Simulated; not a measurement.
# ScCu: the cost of one run

Computed with an electronic-structure code (DFT r2SCAN, scalar-relativistic, plane waves, PAW, unless a step's input says otherwise).

**1. The system as given**

The structure is cubic, space group Pm-3m (No. 221). The conventional cell has a = 3.256 Å, b = 3.256 Å, c = 3.256 Å, α = 90.00°, β = 90.00°, γ = 90.00°. Sc (site symmetry m-3m) is surrounded by 8 Cu at 2.82 Å. Cu (site symmetry m-3m) has 8 Sc at 2.82 Å in its first shell of neighbours.

Coordinates:

```cif
data_structure
_symmetry_space_group_name_H-M 'Pm-3m'
_symmetry_Int_Tables_number 221
_cell_length_a 3.2560
_cell_length_b 3.2560
_cell_length_c 3.2560
_cell_angle_alpha 90.000
_cell_angle_beta 90.000
_cell_angle_gamma 90.000
_cell_volume 34.52
loop_
_atom_site_label
_atom_site_type_symbol
_atom_site_symmetry_multiplicity
_atom_site_Wyckoff_symbol
_atom_site_fract_x
_atom_site_fract_y
_atom_site_fract_z
_atom_site_occupancy
Sc1 Sc 1 b 0.50000 0.50000 0.50000 1
Cu1 Cu 1 a 0.00000 0.00000 0.00000 1
```

No relaxation comes first: the listed cell is the starting point.

**2. Zero of energy**

Reference values: F = -8772.3903 eV; pressure -1.66 GPa; largest force 0.000 eV/Å; gap on the mesh none (metal). It was computed beforehand with the settings of the runs below.

**3. The scan: biaxial against axial strain**

The cell is strained by p along both x and y and by q along z, with fractional coordinates fixed.

**4. p = -0.030, q = -0.030**

File input.yaml:

```yaml
crystal:
  lattice:
    - [3.15832, 0.0, 0.0]
    - [0.0, 3.15832, 0.0]
    - [0.0, 0.0, 3.15832]
  atoms:
    - { symbol: Sc, position: [0.5, 0.5, 0.5] }
    - { symbol: Cu, position: [0.0, 0.0, 0.0] }
basis:
  ecutwfc: 500
kpoints:
  mp_grid: { grid: [14, 14, 14] }
hamiltonian:
  xc: r2scan
scf:
  occupations: { method: gaussian, width: 0.15 }
output:
  forces: true
  stress: true
  eigenvalues: true
```

Started as:

```bash
> dft run input.yaml --threads 1 --pin off --max-ram 2560MiB --backend cpu --events-out ev --progress --plain --runs-dir out
```

**Question.** How long does this run take on 1 thread of Oxide Virtual Turin-like (Zen 5), shared host, and how much memory does it need?

About 5.1 s, with a peak of 0.47 GiB.
